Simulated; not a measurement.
# Te2As3: the cost of one run

Computed with an electronic-structure code (DFT PBE, scalar-relativistic, plane waves, PAW, unless a step's input says otherwise).

1 further run of the same task is left out (it didn't finish).

## (1) Starting point

Symmetry: P-4m2, No. 115, tetragonal system. Conventional cell: a = 4.028 Å, b = 4.028 Å, c = 7.465 Å, α = 90.00°, β = 90.00°, γ = 90.00°. Around Te (site symmetry 2mm) lie 7 As at 2.78 to 2.97 Å. As (site symmetry -4m2) has 4 Te at 2.78 Å in its first shell of neighbours. Around As (site symmetry 2mm) lie 5 Te at 2.80 to 2.97 Å.

Coordinates:

```cif
data_structure
_symmetry_space_group_name_H-M 'P-4m2'
_symmetry_Int_Tables_number 115
_cell_length_a 4.0284
_cell_length_b 4.0284
_cell_length_c 7.4650
_cell_angle_alpha 90.000
_cell_angle_beta 90.000
_cell_angle_gamma 90.000
_cell_volume 121.14
loop_
_atom_site_label
_atom_site_type_symbol
_atom_site_symmetry_multiplicity
_atom_site_Wyckoff_symbol
_atom_site_fract_x
_atom_site_fract_y
_atom_site_fract_z
_atom_site_occupancy
Te1 Te 2 g 0.50000 0.00000 0.25601 1
As1 As 1 a 0.00000 0.00000 0.00000 1
As2 As 2 g 0.50000 0.00000 0.63162 1
```

The cell is invented: species swapped into a database cell of P2Rh3 (P-4m2, No. 115), with Te on the P sites and As on the Rh sites. Its size is a rough estimate.

## (2) The guess as it stands, on a coarse mesh

Input file input.yaml:

```yaml
crystal:
  lattice:
    - [4.02843735, 0.0, 0.0]
    - [0.0, 4.02843735, 0.0]
    - [0.0, 0.0, 7.46497412]
  atoms:
    - { symbol: Te, position: [0.5, 0.0, 0.25600602] }
    - { symbol: Te, position: [0.0, 0.5, 0.74399398] }
    - { symbol: As, position: [0.0, 0.0, 0.0] }
    - { symbol: As, position: [0.5, 0.0, 0.63161503] }
    - { symbol: As, position: [0.0, 0.5, 0.36838497] }
basis:
  ecutwfc: 420
kpoints:
  mp_grid: { grid: [4, 4, 4] }
hamiltonian:
  xc: pbe
scf:
  occupations: { method: gaussian, width: 0.1 }
  lower_state_search: "off"
output:
  forces: true
  stress: true
  eigenvalues: true
```

Started as:

```sh
$ dft run input.yaml --threads 1 --pin off --max-ram 2560MiB --backend cpu --events-out ev --progress --plain --runs-dir out
```

**Question.** How long does this run take on 1 thread of Intel Xeon at 2.50GHz (Skylake/Cascade Lake), shared host, and how much memory does it need?

About 18 s, with a peak of 0.39 GiB.
